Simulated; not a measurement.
# Lu2Au: one candidate of a structure search, part 2 of 3

The task: take a trial cell of Lu2Au to zero force and stress.

DFT PBE, scalar-relativistic, plane waves, PAW. The steps go on from the part before.

### Step 3. A loose first relaxation

input.yaml

```yaml
crystal:
  lattice:
    - [5.65143683, 0.0, 0.0]
    - [0.0, 5.65143683, 0.0]
    - [0.0, 0.0, 3.84837865]
  atoms:
    - { symbol: Lu, position: [0.5, 0.5, 0.5] }
    - { symbol: Lu, position: [0.0, 0.0, 0.5] }
    - { symbol: Au, position: [0.5, 0.5, 0.0] }
basis:
  ecutwfc: 420
kpoints:
  mp_grid: { grid: [4, 4, 4] }
hamiltonian:
  xc: pbe
scf:
  occupations: { method: gaussian, width: 0.1 }
  lower_state_search: "off"
output:
  forces: true
  stress: true
  eigenvalues: true
relax:
  adjacent_minimum: "off"
  f_tol: 0.04
  max_steps: 70
  cell: { stress_tol: 0.4 }
```

Run with:

```
$ dft run input.yaml --threads 1 --pin off --max-ram 2560MiB --backend cpu --events-out ev --progress --plain --runs-dir out
```

The program printed:

```text
Warning: RAYON_NUM_THREADS=1 ignored (pool sized by the plan → 1); use --threads N
Engine: dft, aarch64-unknown-linux-gnu
Pseudopotentials: kind: paw
Pseudopotential: Lu, paw, valence charge 25, recommended cutoff 420 eV (normal), Lu.paw
Pseudopotential: Au, paw, valence charge 19, recommended cutoff 420 eV (normal), Au.paw
Functional definition: PBE
  parameter kappa = 0.804
  parameter beta = 0.06672455060314922
  exchange = pbe_x(kappa = kappa, mu = beta*pi^2/3)
  correlation = pbe_c(beta = beta)
Crystal: 3 atoms, lattice volume = 122.912 Å³
Basis set: ecut = 420 eV, 2425 PW (Γ), exchange–correlation on 80×80×54 points (8 copies of the dense FFT grid, shifted against one another)
Bands: 42, of which v1, the nominal top of the filled ones, is band 35 counted from 1 (34 counted from 0)
Symmetry: 16 space group operations
Space group: P4/mmm (ITA 123), of the structure as read, at distance tolerance 5.0e-5 Å
k-points: 18 of 64
Non-local potential: Lu, projectors of the file, l = 0: 3, l = 1: 2, l = 2: 2, l = 3: 3
Non-local potential: Au, projectors of the file, l = 0: 3, l = 1: 2, l = 2: 2, l = 3: 1
PAW form: soft (Blöchl's): semilocal exchange-correlation on the pseudo side does not see the compensation charge
PAW one-centre angular grid: Lu, 590 points (default); XC on 64 Gauss nodes
PAW one-centre angular grid: Au, 590 points (default); XC on 64 Gauss nodes
Initial density: superposition of atomic densities (neutral atoms: chi_scale 0, normalization atom), corrected by the library's trained network
Initial wavefunctions: pseudopotential atomic-orbital guess
Functional: x = pbe(κ = 0.804, μ = 0.2195149727645171), c = pbe(β = 0.06672455060314922)
SCF iter   1: F=—  HF=-42599.640192 eV  |F-HF|=—  |Δ(HF+E_count)|=         —  Δρ=3.21e-2  dr2=2.94e0  ethr=1.77e-3  ⟨swp⟩=7.5  Hψ=4300  notcnv=0
preconditioner: auto → LDOS  [metal: Δε(μ)=0.009 eV  Ē_g=7.862 eV  σ=0.100 eV  W_gap=0.05  n_scr=30 (ndim 8)  ℏωp=22.5 eV  f_vac=0.134  D(μ)=6.79/eV (n_scr^D=66)  β→1.0]
SCF iter   2: F=—  HF=-42599.298218 eV  |F-HF|=—  |Δ(HF+E_count)|=   3.42e-1  Δρ=2.67e-2  dr2=7.85e-1  ethr=1.77e-3  ⟨swp⟩=3.8  Hψ=1873  notcnv=0  defer=26
SCF iter   3: F=—  HF=-42599.141315 eV  |F-HF|=—  |Δ(HF+E_count)|=   1.57e-1  Δρ=8.74e-3  dr2=2.93e-1  ethr=1.14e-3  ⟨swp⟩=3.3  Hψ=2128  notcnv=0  defer=25
SCF iter   4: F=—  HF=-42599.115995 eV  |F-HF|=—  |Δ(HF+E_count)|=   2.53e-2  Δρ=5.01e-3  dr2=5.81e-2  ethr=4.25e-4  ⟨swp⟩=2.6  Hψ=1340  notcnv=0  defer=24
SCF iter   5: F=—  HF=-42599.092718 eV  |F-HF|=—  |Δ(HF+E_count)|=   2.33e-2  Δρ=1.98e-3  dr2=1.04e-2  ethr=8.42e-5  ⟨swp⟩=2.3  Hψ=1363  notcnv=0  defer=22
SCF iter   6: F=—  HF=-42599.092924 eV  |F-HF|=—  |Δ(HF+E_count)|=   2.06e-4  Δρ=7.60e-4  dr2=1.01e-3  ethr=1.50e-5  ⟨swp⟩=2.1  Hψ=1270  notcnv=0  defer=22
SCF iter   7: F=—  HF=-42599.093102 eV  |F-HF|=—  |Δ(HF+E_count)|=   1.78e-4  Δρ=5.71e-4  dr2=3.86e-4  ethr=1.47e-6  ⟨swp⟩=2.9  Hψ=1480  notcnv=0  defer=22
SCF iter   8: F=—  HF=-42599.092979 eV  |F-HF|=—  |Δ(HF+E_count)|=   1.24e-4  Δρ=2.21e-4  dr2=5.60e-5  ethr=5.59e-7  ⟨swp⟩=2.8  Hψ=1439  notcnv=0  defer=22
SCF iter   9: F=—  HF=-42599.092950 eV  |F-HF|=—  |Δ(HF+E_count)|=   2.93e-5  Δρ=8.71e-5  dr2=8.53e-6  ethr=8.12e-8  ⟨swp⟩=2.0  Hψ=1275  notcnv=0  defer=22
SCF iter  10: F=—  HF=-42599.092957 eV  |F-HF|=—  |Δ(HF+E_count)|=   7.50e-6  Δρ=2.53e-5  dr2=1.24e-6  ethr=1.24e-8  ⟨swp⟩=2.0  Hψ=1204  notcnv=0  defer=22
SCF iter  11: F=—  HF=-42599.092957 eV  |F-HF|=—  |Δ(HF+E_count)|=   1.10e-7  Δρ=8.86e-6  dr2=1.51e-7  ethr=1.80e-9  ⟨swp⟩=2.0  Hψ=1298  notcnv=0  defer=22
SCF iter  12: F=-42599.092957 eV  HF=-42599.092957 eV  |F-HF|=3.41e-8  |Δ(HF+E_count)|=   4.68e-9  Δρ=4.14e-6  dr2=3.07e-8  ethr=1.45e-10  ⟨swp⟩=13.8  Hψ=4673  notcnv=0
SCF 1 converged in 12 iterations: F = -42599.092957 eV  dr2 = 3.07e-8
relax step   1: F+E_penalty+E_count = -42599.09295715 eV  Δ(F+E_penalty+E_count) = +0.000e0 eV  max|allowed force component| = 1.052e-28 eV/Å  Δτ_max = 0.0000 Å  P = +36.510 GPa  Ω = 122.912 Å³  (12 SCF iters, dr2 threshold 1.00e-7 eV, accepted)
Crystal: 3 atoms, lattice volume = 128.198 Å³
Basis set: ecut = 420 eV, 2489 PW (Γ), exchange–correlation on 80×80×54 points (8 copies of the dense FFT grid, shifted against one another)
Initial density: handed on by an earlier stage of this run
Initial wavefunctions: those handed on with the density
iter 1 solved again at ethr=8.03e-4 eV; its pass at ethr=3.10e-3 eV (dr2=5.54e-1 eV) is discarded
SCF iter   1: F=—  HF=-42603.055690 eV  |F-HF|=—  |Δ(HF+E_count)|=         —  Δρ=1.23e-2  dr2=5.54e-1  ethr=8.03e-4  ⟨swp⟩=1.6  Hψ=5587  notcnv=0
preconditioner: auto → LDOS  [metal: Δε(μ)=0.040 eV  Ē_g=7.441 eV  σ=0.100 eV  W_gap=0.22  n_scr=30 (ndim 8)  ℏωp=22.0 eV  f_vac=0.092  D(μ)=4.28/eV (n_scr^D=30)  β→1.0]
SCF iter   2: F=—  HF=-42602.998503 eV  |F-HF|=—  |Δ(HF+E_count)|=   5.72e-2  Δρ=1.09e-2  dr2=1.98e-1  ethr=8.02e-4  ⟨swp⟩=4.0  Hψ=1627  notcnv=0  defer=1
SCF iter   3: F=—  HF=-42602.965576 eV  |F-HF|=—  |Δ(HF+E_count)|=   3.29e-2  Δρ=2.88e-3  dr2=3.03e-2  ethr=2.86e-4  ⟨swp⟩=2.8  Hψ=1670  notcnv=0  defer=25
SCF iter   4: F=—  HF=-42602.961705 eV  |F-HF|=—  |Δ(HF+E_count)|=   3.87e-3  Δρ=1.57e-3  dr2=4.48e-3  ethr=4.39e-5  ⟨swp⟩=3.0  Hψ=1527  notcnv=0  defer=25
SCF iter   5: F=—  HF=-42602.959570 eV  |F-HF|=—  |Δ(HF+E_count)|=   2.13e-3  Δρ=4.41e-4  dr2=2.78e-4  ethr=6.49e-6  ⟨swp⟩=3.1  Hψ=1910  notcnv=0  defer=17
SCF iter   6: F=—  HF=-42602.959462 eV  |F-HF|=—  |Δ(HF+E_count)|=   1.08e-4  Δρ=2.28e-4  dr2=2.22e-4  ethr=4.04e-7  ⟨swp⟩=3.1  Hψ=1652  notcnv=0  defer=17
SCF iter   7: F=—  HF=-42602.959435 eV  |F-HF|=—  |Δ(HF+E_count)|=   2.67e-5  Δρ=1.04e-4  dr2=3.51e-5  ethr=3.22e-7  ⟨swp⟩=2.0  Hψ=1238  notcnv=0  defer=17
SCF iter   8: F=—  HF=-42602.959431 eV  |F-HF|=—  |Δ(HF+E_count)|=   4.66e-6  Δρ=6.88e-5  dr2=1.48e-5  ethr=5.09e-8  ⟨swp⟩=2.4  Hψ=1374  notcnv=0  defer=17
SCF iter   9: F=—  HF=-42602.959429 eV  |F-HF|=—  |Δ(HF+E_count)|=   1.40e-6  Δρ=1.91e-5  dr2=6.51e-7  ethr=2.15e-8  ⟨swp⟩=2.1  Hψ=992  notcnv=0  defer=17
SCF iter  10: F=-42602.959429 eV  HF=-42602.959429 eV  |F-HF|=3.62e-8  |Δ(HF+E_count)|=   1.47e-7  Δρ=5.73e-6  dr2=4.14e-8  ethr=4.35e-10  ⟨swp⟩=15.3  Hψ=5213  notcnv=0
SCF 2 converged in 10 iterations: F = -42602.959429 eV  dr2 = 4.14e-8
relax step   2: F+E_penalty+E_count = -42602.95942937 eV  Δ(F+E_penalty+E_count) = -3.866e0 eV  max|allowed force component| = 8.415e-30 eV/Å  Δτ_max = 0.0000 Å  P = +25.355 GPa  Ω = 128.198 Å³  energy of the carried Pulay correction = -1.520e-2 eV  (10 SCF iters, dr2 threshold 3.00e-7 eV, accepted)
Crystal: 3 atoms, lattice volume = 132.683 Å³
Basis set: ecut = 420 eV, 2563 PW (Γ), exchange–correlation on 80×80×54 points (8 copies of the dense FFT grid, shifted against one another)
iter 1 solved again at ethr=2.33e-4 eV; its pass at ethr=3.10e-3 eV (dr2=1.61e-1 eV) is discarded
SCF iter   1: F=—  HF=-42605.779052 eV  |F-HF|=—  |Δ(HF+E_count)|=         —  Δρ=6.46e-3  dr2=1.62e-1  ethr=2.33e-4  ⟨swp⟩=1.9  Hψ=6125  notcnv=0
preconditioner: auto → LDOS  [metal: Δε(μ)=0.025 eV  Ē_g=7.131 eV  σ=0.100 eV  W_gap=0.14  n_scr=30 (ndim 8)  ℏωp=21.6 eV  f_vac=0.091  D(μ)=5.04/eV (n_scr^D=38)  β→1.0]
SCF iter   2: F=—  HF=-42605.751680 eV  |F-HF|=—  |Δ(HF+E_count)|=   2.74e-2  Δρ=3.54e-3  dr2=1.44e-2  ethr=2.33e-4  ⟨swp⟩=3.8  Hψ=1516  notcnv=0
SCF iter   3: F=—  HF=-42605.750265 eV  |F-HF|=—  |Δ(HF+E_count)|=   1.42e-3  Δρ=1.63e-3  dr2=6.77e-3  ethr=2.09e-5  ⟨swp⟩=3.1  Hψ=2154  notcnv=0  defer=3
SCF iter   4: F=—  HF=-42605.749049 eV  |F-HF|=—  |Δ(HF+E_count)|=   1.22e-3  Δρ=8.42e-4  dr2=1.69e-3  ethr=9.81e-6  ⟨swp⟩=3.3  Hψ=1762  notcnv=0  defer=3
SCF iter   5: F=—  HF=-42605.748492 eV  |F-HF|=—  |Δ(HF+E_count)|=   5.57e-4  Δρ=2.19e-4  dr2=1.65e-4  ethr=2.44e-6  ⟨swp⟩=3.5  Hψ=1944  notcnv=0  defer=3
SCF iter   6: F=—  HF=-42605.748227 eV  |F-HF|=—  |Δ(HF+E_count)|=   2.66e-4  Δρ=1.03e-4  dr2=2.75e-5  ethr=2.40e-7  ⟨swp⟩=2.4  Hψ=1399  notcnv=0  defer=3
SCF iter   7: F=—  HF=-42605.748227 eV  |F-HF|=—  |Δ(HF+E_count)|=   2.57e-7  Δρ=4.56e-5  dr2=2.70e-6  ethr=3.99e-8  ⟨swp⟩=3.5  Hψ=1815  notcnv=0  defer=3
SCF iter   8: F=—  HF=-42605.748226 eV  |F-HF|=—  |Δ(HF+E_count)|=   6.44e-7  Δρ=2.69e-5  dr2=1.03e-6  ethr=3.91e-9  ⟨swp⟩=3.4  Hψ=1911  notcnv=0  defer=3
SCF iter   9: F=-42605.748227 eV  HF=-42605.748227 eV  |F-HF|=1.79e-8  |Δ(HF+E_count)|=   3.46e-7  Δρ=9.23e-6  dr2=1.11e-7  ethr=4.35e-10  ⟨swp⟩=13.0  Hψ=6091  notcnv=0
SCF 3 converged in 9 iterations: F = -42605.748227 eV  dr2 = 1.11e-7
relax step   3: F+E_penalty+E_count = -42605.74822675 eV  Δ(F+E_penalty+E_count) = -2.789e0 eV  max|allowed force component| = 9.203e-30 eV/Å  Δτ_max = 0.0000 Å  P = +16.451 GPa  Ω = 132.683 Å³  energy of the carried Pulay correction = -2.936e-2 eV  (9 SCF iters, dr2 threshold 3.00e-7 eV, accepted)
[... from here on, the SCF cycles and remarks between the steps are left out ...]
relax step   4: F+E_penalty+E_count = -42607.69132468 eV  Δ(F+E_penalty+E_count) = -1.943e0 eV  max|allowed force component| = 2.130e-29 eV/Å  Δτ_max = 0.0000 Å  P = +9.712 GPa  Ω = 136.149 Å³  energy of the carried Pulay correction = -4.250e-2 eV  (10 SCF iters, dr2 threshold 3.00e-7 eV, accepted)
relax step   5: F+E_penalty+E_count = -42609.05759224 eV  Δ(F+E_penalty+E_count) = -1.366e0 eV  max|allowed force component| = 2.104e-30 eV/Å  Δτ_max = 0.0000 Å  P = +4.964 GPa  Ω = 137.602 Å³  energy of the carried Pulay correction = -5.352e-2 eV  (9 SCF iters, dr2 threshold 3.00e-7 eV, accepted)
relax step   6: F+E_penalty+E_count = -42610.05366954 eV  Δ(F+E_penalty+E_count) = -9.961e-1 eV  max|allowed force component| = 9.961e-28 eV/Å  Δτ_max = 0.0000 Å  P = +1.560 GPa  Ω = 135.908 Å³  energy of the carried Pulay correction = -6.098e-2 eV  (9 SCF iters, dr2 threshold 3.00e-7 eV, accepted)
relax step   7: F+E_penalty+E_count = -42610.83410107 eV  Δ(F+E_penalty+E_count) = -7.804e-1 eV  max|allowed force component| = 3.366e-29 eV/Å  Δτ_max = 0.0000 Å  P = -1.014 GPa  Ω = 129.304 Å³  energy of the carried Pulay correction = -6.224e-2 eV  (9 SCF iters, dr2 threshold 3.00e-7 eV, accepted)
relax step   8: F+E_penalty+E_count = -42611.34312578 eV  Δ(F+E_penalty+E_count) = -5.090e-1 eV  max|allowed force component| = 2.945e-29 eV/Å  Δτ_max = 0.0000 Å  P = -2.327 GPa  Ω = 118.968 Å³  energy of the carried Pulay correction = -5.482e-2 eV  (10 SCF iters, dr2 threshold 3.00e-7 eV, accepted)
relax step   9: F+E_penalty+E_count = -42611.61401194 eV  Δ(F+E_penalty+E_count) = -2.709e-1 eV  max|allowed force component| = 1.178e-28 eV/Å  Δτ_max = 0.0000 Å  P = -1.808 GPa  Ω = 107.144 Å³  energy of the carried Pulay correction = -4.009e-2 eV  (11 SCF iters, dr2 threshold 3.00e-7 eV, accepted)
relax step  10: F+E_penalty+E_count = -42611.66279237 eV  Δ(F+E_penalty+E_count) = -4.878e-2 eV  max|allowed force component| = 8.415e-30 eV/Å  Δτ_max = 0.0000 Å  P = -0.178 GPa  Ω = 99.570 Å³  energy of the carried Pulay correction = -2.726e-2 eV  (11 SCF iters, dr2 threshold 3.00e-7 eV, accepted)
relax step  11: F+E_penalty+E_count = -42611.66563099 eV  Δ(F+E_penalty+E_count) = -2.839e-3 eV  max|allowed force component| = 1.341e-29 eV/Å  Δτ_max = 0.0000 Å  P = -0.047 GPa  Ω = 100.593 Å³  energy of the carried Pulay correction = -2.785e-2 eV  (8 SCF iters, dr2 threshold 3.00e-7 eV, accepted)
relax step  12: F+E_penalty+E_count = -42611.88083055 eV  Δ(F+E_penalty+E_count) = -2.152e-1 eV  max|allowed force component| = 1.262e-29 eV/Å  Δτ_max = 0.0000 Å  P = +2.119 GPa  Ω = 100.593 Å³  stress off target by 6.70e0 GPa  SCF on the basis re-selected at this cell (its energy is not comparable with the rows above)  (9 SCF iters)
relax step  13: F+E_penalty+E_count = -42611.95918191 eV  Δ(F+E_penalty+E_count) = -7.835e-2 eV  max|allowed force component| = 1.779e-28 eV/Å  Δτ_max = 0.0000 Å  P = +0.784 GPa  Ω = 102.459 Å³  energy of the carried Pulay correction = -7.220e-4 eV  (8 SCF iters, dr2 threshold 3.00e-7 eV, accepted)
relax step  14: F+E_penalty+E_count = -42611.97107031 eV  Δ(F+E_penalty+E_count) = -1.189e-2 eV  max|allowed force component| = 2.603e-29 eV/Å  Δτ_max = 0.0000 Å  P = +0.164 GPa  Ω = 103.750 Å³  energy of the carried Pulay correction = -1.168e-3 eV  (8 SCF iters, dr2 threshold 3.00e-7 eV, accepted)
iter 1 solved again at ethr=4.29e-8 eV; its pass at ethr=3.10e-3 eV (dr2=2.96e-5 eV) is discarded
SCF iter   1: F=—  HF=-42611.971643 eV  |F-HF|=—  |Δ(HF+E_count)|=         —  Δρ=1.90e-4  dr2=1.90e-6  ethr=4.29e-8  ⟨swp⟩=4.4  Hψ=6401  notcnv=0
preconditioner: auto → LDOS  [metal: Δε(μ)=0.094 eV  Ē_g=11.476 eV  σ=0.100 eV  W_gap=0.42  n_scr=28 (ndim 8)  ℏωp=27.5 eV  f_vac=0.119  D(μ)=2.91/eV (n_scr^D=18)  β→1.0]
SCF iter   2: F=—  HF=-42611.972124 eV  |F-HF|=—  |Δ(HF+E_count)|=   4.81e-4  Δρ=4.27e-5  dr2=1.12e-6  ethr=2.76e-9  ⟨swp⟩=3.1  Hψ=1880  notcnv=0
SCF iter   3: F=—  HF=-42611.972123 eV  |F-HF|=—  |Δ(HF+E_count)|=   1.39e-6  Δρ=3.22e-5  dr2=7.82e-7  ethr=1.62e-9  ⟨swp⟩=3.4  Hψ=1696  notcnv=0
SCF iter   4: F=—  HF=-42611.972122 eV  |F-HF|=—  |Δ(HF+E_count)|=   7.27e-7  Δρ=7.87e-6  dr2=6.07e-8  ethr=1.13e-9  ⟨swp⟩=3.3  Hψ=1667  notcnv=0
SCF iter   5: F=—  HF=-42611.972122 eV  |F-HF|=—  |Δ(HF+E_count)|=   3.43e-8  Δρ=3.91e-6  dr2=1.74e-8  ethr=8.79e-11  ⟨swp⟩=3.0  Hψ=1567  notcnv=0
SCF iter   6: F=—  HF=-42611.972122 eV  |F-HF|=—  |Δ(HF+E_count)|=   9.33e-9  Δρ=1.07e-6  dr2=2.30e-9  ethr=2.52e-11  ⟨swp⟩=3.1  Hψ=1500  notcnv=0
SCF iter   7: F=-42611.972122 eV  HF=-42611.972122 eV  |F-HF|=3.20e-10  |Δ(HF+E_count)|=   1.57e-9  Δρ=5.64e-7  dr2=6.97e-10  ethr=2.78e-12  ⟨swp⟩=7.0  Hψ=4192  notcnv=0
SCF 15 converged in 7 iterations: F = -42611.972122 eV  dr2 = 6.97e-10
relax step  15: F+E_penalty+E_count = -42611.97212208 eV  Δ(F+E_penalty+E_count) = -1.052e-3 eV  max|allowed force component| = 1.288e-29 eV/Å  Δτ_max = 0.0000 Å  P = +0.160 GPa  Ω = 103.750 Å³  stress off target by 3.87e-1 GPa  SCF on the basis re-selected at this cell (its energy is not comparable with the rows above)  (7 SCF iters)
basis re-selected at this cell: Δ(F+E_penalty+E_count) = -1.052e-3 eV, ΔP = -0.003 GPa vs the last step (what re-selecting the basis moved, of the pressure what is left beyond the Pulay correction that the steps carried, after the strain that the cell walked since its last selection, with what the two solves' SCF thresholds leave and, on support functions, any second-order correction that the steps lacked; it is no measure of the basis error at this ecutwfc). This SCF's stress stands 3.87e-1 GPa from its target on what of the cell is left free (relax.cell.stress_tol is 4.00e-1 GPa) and its largest allowed force component is 1.29e-29 eV/Å (relax.f_tol is 4.00e-2 eV/Å): within both
SCF converged after 7 iterations
Free energy (F): -42611.972122 eV
Harris-Foulkes:  -42611.972122 eV  (|F-HF|=3.20e-10)
Internal energy: -42611.957537 eV  (E = F + TS)
E sigma→0 (E₀):  -42611.964829 eV
Entropy (-TS):   -0.014585 eV (-4.862 meV/atom)
Fermi energy:    10.243742 eV
--- Per-component energies (eV) ---
  E_band       = -615.967995
  E_kinetic    = 1439.017032
  E_local      = -18469.803084  (includes V_loc(G=0)·N_el)
  E_nonlocal   = 1228.564778
  E_hartree    = 7817.134132
  E_xc         = -661.571410
  E_vxc        = -787.853281  (∫ρ·V_xc dr)
  E_paw        = -24456.543388  (= ΣΔE_a)
  E_vpaw       = 339.834394  (= ΣTr[D̂ρ^β])
  E_aug_tail   = 0.001482  (compensation charges beyond the density's cutoff)
  E_ewald      = -9508.757079
  E_smearing   = -0.014585  (= −TS)
  E_closure    = 0.000000  (closes the sum)
  Σ components = -42611.972122   (vs F -42611.972122, Δ=0.00e0)
--- Forces (eV/Å), atoms counted from 1 ---
  atom   1  Lu    -0.00000000     0.00000000     0.00000000
  atom   2  Lu    -0.00000000    -0.00000000     0.00000000
  atom   3  Au     0.00000000    -0.00000000     0.00000000
  max |Σ_I F_I| component: 7.89e-31 eV/Å
--- Stress (GPa, compression-positive) ---
        0.047127       0.000000       0.000000
        0.000000       0.047127       0.000000
        0.000000       0.000000       0.386879
  P = ⅓ Tr σ = 0.1604 GPa (1.604 kbar)
--- Band table (eV; the first three rows and the last of 18) ---
  k-point 0: bands = ["-95.2111", "-47.0783", "-46.9653", "-46.4790", "-46.4790", "-46.1676", "-17.8947", "-17.7453", "-17.7453", "-16.9477", "-16.7710", "-16.7710", "4.0606", "4.1461", "4.1601", "4.1601", "4.1831", "4.1998", "4.2473", "4.2473", "5.0379", "5.0379", "5.0388", "5.0445", "5.0554", "5.0554", "5.0571", "5.5550", "5.8894", "5.8894", "6.4983", "6.7810", "8.1518", "8.8302", "9.9351", "11.2815", "11.9437", "11.9437", "12.2920", "13.8752", "13.8752", "15.1570"]
  k-point 1: bands = ["-95.2111", "-47.0784", "-46.9728", "-46.4790", "-46.4790", "-46.1588", "-17.8953", "-17.7454", "-17.7454", "-16.9703", "-16.7714", "-16.7714", "4.1454", "4.1602", "4.1602", "4.1828", "4.1993", "4.2473", "4.2473", "4.5523", "5.0040", "5.0040", "5.0410", "5.0426", "5.0458", "5.0458", "5.0540", "5.8514", "6.0637", "6.0637", "6.5455", "6.7989", "7.4987", "8.7586", "9.9026", "11.0818", "11.2476", "11.2476", "12.5891", "14.4631", "14.4631", "15.3451"]
  k-point 2: bands = ["-95.2111", "-47.0786", "-46.9802", "-46.4790", "-46.4790", "-46.1502", "-17.8960", "-17.7454", "-17.7454", "-16.9928", "-16.7719", "-16.7719", "4.1450", "4.1603", "4.1603", "4.1824", "4.1988", "4.2472", "4.2472", "4.8379", "4.9711", "4.9711", "5.0408", "5.0450", "5.0450", "5.0511", "5.6894", "6.1745", "6.2432", "6.2432", "6.5251", "6.5953", "6.8171", "8.6844", "9.8699", "10.6741", "10.7394", "10.7394", "12.8958", "14.5071", "14.5071", "15.3711"]
  k-point 17: bands = ["-95.2111", "-47.0763", "-46.9805", "-46.4792", "-46.4792", "-46.1514", "-17.8874", "-17.8088", "-17.8088", "-16.9961", "-16.7378", "-16.7378", "4.1497", "4.1575", "4.1575", "4.1805", "4.2072", "4.2368", "4.2368", "4.8392", "4.9619", "4.9619", "5.0334", "5.0471", "5.0471", "5.0612", "6.1010", "6.1010", "6.2087", "6.5647", "6.9524", "8.6418", "8.6793", "8.9705", "9.0893", "9.0893", "11.3360", "11.8731", "11.8731", "12.4784", "13.5096", "13.7095"]
--- Relaxed structure (13 steps of the walk, 13 accepted, 2 SCFs on fresh bases) ---
  F+E_penalty+E_count = -42611.97212208 eV   max|allowed force component| = 1.288e-29 eV/Å   (the final SCF, on the basis selected at the relaxed cell)
  cell:  # Å, volume = 103.7504 Å³
    - [4.393857002237876, -5.472774089587344e-34, 0.0]
    - [3.283664453752407e-34, 4.393857002237876, 0.0]
    - [0.0, 0.0, 5.3740050795205745]
  atoms:
    - { symbol: Lu, position: [0.5, 0.5, 0.5] }
    - { symbol: Lu, position: [-3.273829786525013e-33, -5.689721104555509e-34, 0.5] }
    - { symbol: Au, position: [0.5, 0.5, 0.0] }
```

Wall time 1.9 min (1 thread of Arm Neoverse V2, shared host); peak memory 0.42 GiB.

The steps of the relaxation:

| step | energy from step 1 (eV/cell) | largest force component (eV/Å) | pressure (GPa) | volume (Å³) |
| --- | --- | --- | --- | --- |
| 1 | 0.0000 | 0.0000 | 36.51 | 122.91 |
| 2 | -3.8665 | 0.0000 | 25.36 | 128.20 |
| 3 | -6.6553 | 0.0000 | 16.45 | 132.68 |
| 4 | -8.5984 | 0.0000 | 9.71 | 136.15 |
| 5 | -9.9646 | 0.0000 | 4.96 | 137.60 |
| 6 | -10.9607 | 0.0000 | 1.56 | 135.91 |
| 7 | -11.7411 | 0.0000 | -1.01 | 129.30 |
| 8 | -12.2502 | 0.0000 | -2.33 | 118.97 |
| 9 | -12.5211 | 0.0000 | -1.81 | 107.14 |
| 10 | -12.5698 | 0.0000 | -0.18 | 99.57 |
| 11 | -12.5727 | 0.0000 | -0.05 | 100.59 |
| 12 | -12.7879 | 0.0000 | 2.12 | 100.59 |
| 13 | -12.8662 | 0.0000 | 0.78 | 102.46 |
| 14 | -12.8781 | 0.0000 | 0.16 | 103.75 |
| 15 | -12.8792 | 0.0000 | 0.16 | 103.75 |

Step 1 is the start. Steps 12, 15 each repeat the geometry before them on a plane-wave basis chosen anew, so the energy can jump there without any move.

|  | before | after | change |
| --- | --- | --- | --- |
| a (Å) | 5.651 | 4.394 | -22.3 % |
| b (Å) | 5.651 | 4.394 | -22.3 % |
| c (Å) | 3.848 | 5.374 | +39.6 % |
| volume (Å³/atom) | 40.97 | 34.58 | -15.6 % |
| shortest distance (Å) | 1.924 | 2.687 | +39.6 % |
| space group (0.01 Å) | P4/mmm | P4/mmm | same |

The run keeps the 16 symmetry operations of the start, so it could not have lowered the symmetry.

[end of part 2 of 3]
